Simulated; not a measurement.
# Ti6CO: the cost of one run

Program: an electronic-structure code. Level of theory: DFT PBE+D3(BJ), scalar-relativistic, plane waves, PAW. These are calculated values, not measurements.

8 further runs of the same task are left out: 1 that didn't finish, 7 set aside as unsound or not needed. Runs told in other sessions of the task aren't counted.

## (1) The system as given

The structure is trigonal, space group P3m1 (No. 156). The conventional cell has a = 4.519 Å, b = 4.519 Å, c = 22.838 Å, α = 90.00°, β = 90.00°, γ = 120.00°. Ti (site symmetry 3m) is surrounded by 4 Ti at 2.72 to 2.77 Å. Ti (site symmetry 3m) has 7 Ti at 2.50 to 2.77 Å in its first shell of neighbours. Ti (site symmetry 3m) has 7 Ti at 2.64 to 2.77 Å in its first shell of neighbours. Around Ti (site symmetry 3m) lie 7 Ti at 2.70 to 2.75 Å. Ti (site symmetry 3m) is surrounded by 7 Ti at 2.50 to 2.82 Å. Ti (site symmetry 3m) has 4 Ti at 2.64 to 2.82 Å and 1 O at 2.70 Å in its first shell of neighbours. O (site symmetry 3m) has 1 C at 1.15 Å in its first shell of neighbours. C (site symmetry 3m) is surrounded by 1 O at 1.15 Å.

As a file:

```
CELL_PARAMETERS angstrom
4.51896 0.00000 0.00000
-2.25948 3.91353 0.00000
0.00000 0.00000 22.83769
ATOMIC_POSITIONS crystal
Ti 0.66667 0.33333 0.17515
Ti 0.33333 0.66667 0.21554
Ti 0.00000 0.00000 0.25593
Ti 0.66667 0.33333 0.29406
Ti 0.33333 0.66667 0.32502
Ti 0.00000 0.00000 0.37165
O 0.00000 0.00000 0.48988
C 0.00000 0.00000 0.54023
```

This is the geometry of the first run shown, built on a cell relaxed beforehand with the same method.

## (2) The scan

Atoms count from 1 in the order of the input.

CO (O end down) is moved over the surface cell at a fixed height above a rigid substrate; the origin of the map has the adsorbate above Ti6; the height is held at 2.70 Å.

- position of O7 along the first surface vector, from above Ti6: 9 values from 0.000 to 0.889, periodic
- position of O7 along the second surface vector, from above Ti6: 9 values from 0.000 to 0.889, periodic

Nothing else is relaxed. Points are written as (first, second).

The two vectors of the plane (Å): (4.519, 0.000, 0.000); (-2.260, 3.913, 0.000).

## (3) Grid point (0/9, 0/9) of the map's two axes

The cell repeats along c, and a dipole correction in the vacuum removes the field between the copies.

input.yaml reads:

```yaml
crystal:
  lattice:
    - [4.5189557244, 0.0, 0.0]
    - [-2.2594778622, 3.9135304559, 0.0]
    - [0.0, 0.0, 22.8376940545]
  atoms:
    - { symbol: Ti, position: [0.6666666667, 0.3333333333, 0.1751490317] }
    - { symbol: Ti, position: [0.3333333333, 0.6666666667, 0.2155396233] }
    - { symbol: Ti, position: [0.0, 0.0, 0.255930215] }
    - { symbol: Ti, position: [0.6666666667, 0.3333333333, 0.2940630342] }
    - { symbol: Ti, position: [0.3333333333, 0.6666666667, 0.3250246441] }
    - { symbol: Ti, position: [0.0, 0.0, 0.3716528488] }
    - { symbol: O, position: [0.0, 0.0, 0.4898784452] }
    - { symbol: C, position: [0.0, 0.0, 0.5402337918] }
basis:
  ecutwfc: 420
kpoints:
  mp_grid: { grid: [6, 6, 1] }
hamiltonian:
  xc: pbe
  pseudopotentials: { kind: paw, paw: { folder: soft_1 } }
  dispersion: d3bj
scf:
  occupations: { method: gaussian, width: 0.1 }
output:
  forces: true
  eigenvalues: true
efield:
  axis: 3
  dipole_correction: true
  ramp_width: 0.04
```

Started as:

```console
dft run input.yaml --threads 1 --pin off --max-ram 3072MiB --backend cpu --events-out ev --progress --plain --runs-dir out
```

What time and memory should one allow on 1 thread of AMD EPYC 9R45 (Zen 5), shared host?

About 9.1 s, with a peak of 0.57 GiB.
